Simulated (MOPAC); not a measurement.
**CHBrI2 (bromodiiodomethane): PM6-D3**

What is the vertical ionisation energy of CHBrI2 (bromodiiodomethane) at PM6-D3? 

The results are computed with MOPAC 23.2.5.

10 further runs of the same task are left out: 10 set aside as unsound or not needed.

## 1. The structure to begin with

CHBrI2: 5 atoms, total charge 0, spin state singlet. As SMILES, `BrC(I)I`. The shape was relaxed beforehand at PM6-D3.

Bond lengths: Br1–C2 1.929 Å, C2–I3 2.146 Å, C2–I4 2.146 Å, C2–H5 1.112 Å. Angles: Br1–C2–I3 113.0°, Br1–C2–I4 113.0°, I3–C2–I4 112.4°, Br1–C2–H5 107.5°, I3–C2–H5 105.1°, I4–C2–H5 105.1°.

## 2. Vibrational wavenumbers at PM6-D3

Input file calc.mop:

```
singlet thermo(200,600,200) force pm6-d3 threads=1 aux(precision=6)
CHBrI2 frequencies

Br -0.705666 1 0.380696 1 1.762210 1
C 0.046385 1 0.110517 1 0.006153 1
I 1.500984 1 -1.466485 1 -0.049161 1
I -1.445785 1 -0.101516 1 -1.521633 1
H 0.607670 1 1.032688 1 -0.262327 1
```

Command:

```sh
mopac calc.mop
```

calc.out:

```text
MOPAC v23.2.5
PM6-D3 CALCULATION RESULTS
[...]
           Empirical Formula: C H Br I2  =     5 atoms
      MOLECULAR POINT GROUP   :   Cs
[...]
 DIPOLE           X         Y         Z       TOTAL
 POINT-CHG.     0.752    -0.477    -0.999     1.338
 HYBRID        -0.161     0.191     0.400     0.472
 SUM            0.591    -0.286    -0.599     0.888
          GRADIENT NORM =   0.02550
[...]
          ZERO POINT ENERGY       9.582 KCAL/MOL
[...]
 FREQUENCY            86.68         Br1 -- I 4         +16.3% (152.7%)     11.4%
[...]
 FREQUENCY           100.08         I 3 -- I 4         +17.8% (105.8%)      0.0%
[...]
 FREQUENCY           692.04         Br1 -- C 2         +28.2% ( 99.9%)     98.6%
[...]
 FREQUENCY           946.70         C 2 -- H 5         +90.6% ( 99.8%)      0.0%
[...]
 FREQUENCY          1019.15         C 2 -- H 5         +93.3% ( 99.6%)      0.1%
[...]
 FREQUENCY          2622.99         C 2 -- H 5         +98.3% (100.0%)    100.0%
[...]
   TEMP. (K)   PARTITION FUNCTION   H.O.F.    ENTHALPY  HEAT CAPACITY ENTROPY
                                   KCAL/MOL   CAL/MOLE    CAL/K/MOL  CAL/K/MOL
 298.00  VIB.     0.1726D+02                  1707.7598     9.7902    11.3911
         ROT.     0.1798D+07                   888.2803     2.9808    31.6009
         INT.     0.3103D+08                  2596.0401    12.7710    42.9920
         TRA.     0.6242D+28                  1480.4672     4.9680    43.4221
         TOT.                       42.031    4076.5073    17.7390    86.4141
 200.00  VIB.     0.6355D+01                   857.0565     7.4908     7.9600
         ROT.     0.9886D+06                   596.1613     2.9808    30.4122
[...]
           FORCE CONSTANT IN CARTESIAN COORDINATES (Millidynes/A)
    ATOM   CHEMICAL       X               Y               Z
   NUMBER   SYMBOL  FORCE CONSTANT  FORCE CONSTANT  FORCE CONSTANT
      1      Br        3.067320        0.237948        0.225887
      2       C        3.444104        3.188142        3.901000
      3       I        0.510863        2.080319        0.152339
      4       I        0.511554        0.908781        1.323186
      5       H        0.893660        1.067025        2.963780
[...]
 * JOB ENDED NORMALLY *
[...]
```

Wall time 0.2 s (1 thread of Arm Neoverse N1, shared host).

## 3. The doublet cation: a single-point energy at PM6-D3

Input file chbri2.mop:

```
PM6-D3 CHARGE=1 1SCF UHF DISP THREADS=1 AUX(PRECISION=6)
job CHBrI2

Br -0.705666 1 0.380696 1 1.762210 1
C 0.046385 1 0.110517 1 0.006153 1
I 1.500984 1 -1.466485 1 -0.049161 1
I -1.445785 1 -0.101516 1 -1.521633 1
H 0.607670 1 1.032688 1 -0.262327 1
```

Command:

```sh
mopac chbri2.mop
```

chbri2.out:

```text
MOPAC v23.2.5
PM6-D3 CALCULATION RESULTS
[...]
           Empirical Formula: C H Br I2  =     5 atoms
      MOLECULAR POINT GROUP   :   Cs
[...]
     SCF FIELD WAS ACHIEVED
[...]
                              SUM =        262.44954 KCAL/MOL = FINAL HEAT OF FORMATION
          TOTAL ENERGY            =       -851.26736 EV
          ELECTRONIC ENERGY       =      -2010.56199 EV
          CORE-CORE REPULSION     =       1159.29463 EV
          COSMO AREA              =        146.52 SQUARE ANGSTROMS
          COSMO VOLUME            =        144.97 CUBIC ANGSTROMS
          IONIZATION POTENTIAL    =         14.523492 EV
          ALPHA SOMO LUMO (EV)    =        -14.567 -7.455
          BETA  SOMO LUMO (EV)    =        -14.523 -9.056
          NO. OF ALPHA ELECTRONS  =         13
          NO. OF BETA  ELECTRONS  =         12
          MOLECULAR WEIGHT        =        346.7319         POINT GROUP:  Cs
[...]
                             CARTESIAN COORDINATES
   1   Br       -0.705666000     0.380696000     1.762210000
   2    C        0.046385000     0.110517000     0.006153000
   3    I        1.500984000    -1.466485000    -0.049161000
   4    I       -1.445785000    -0.101516000    -1.521633000
   5    H        0.607670000     1.032688000    -0.262327000
           Empirical Formula: C H Br I2  =     5 atoms
      MOLECULAR POINT GROUP   :   Cs
[...]
              NET ATOMIC CHARGES AND DIPOLE CONTRIBUTIONS
  ATOM NO.   TYPE          CHARGE      No. of ELECS.   s-Pop       p-Pop       d-Pop
    1         Br           0.116599        6.8834     1.98825     4.88655     0.00860
    2          C          -0.227200        4.2272     1.13074     3.09646
    3          I           0.611322        6.3887     1.97489     4.40744     0.00635
    4          I           0.242860        6.7571     1.98187     4.76943     0.00584
    5          H           0.256419        0.7436     0.74358
 DIPOLE           X         Y         Z       TOTAL
 POINT-CHG.     3.691    -0.758    -0.449     3.795
 HYBRID        -0.072    -0.501     0.123     0.521
 SUM            3.619    -1.259    -0.325     3.845
[...]
                    (S**2)  =    0.831593
[...]
 * JOB ENDED NORMALLY *
[...]
```

It took 0.34 s on 1 thread of Arm Neoverse N1, shared host.

## 4. Outcome

Level: PM6-D3.

```
                                          quantity           value
                  run 2, PM6-D3: heat of formation   42.0 kcal/mol
         run 2, PM6-D3: lowest harmonic wavenumber         87 cm⁻¹
        run 2, PM6-D3: highest harmonic wavenumber       2623 cm⁻¹
                  run 2, PM6-D3: zero-point energy     40.1 kJ/mol
                      doublet cation: total energy    -31.28350 Eh
        doublet cation: HOMO energy (over α and β)       -14.52 eV
        doublet cation: LUMO energy (over α and β)        -9.06 eV
                 doublet cation: dispersion energy    -5.90 kJ/mol
                 doublet cation: heat of formation  262.4 kcal/mol
                              doublet cation: ⟨S²⟩           0.832
vertical ionisation energy (to the doublet cation)        9.558 eV
```

The vertical ionisation energy comes to 9.56 eV (922 kJ/mol). All 9 modes (run 2, PM6-D3) are real, so the shape is a minimum at this level.
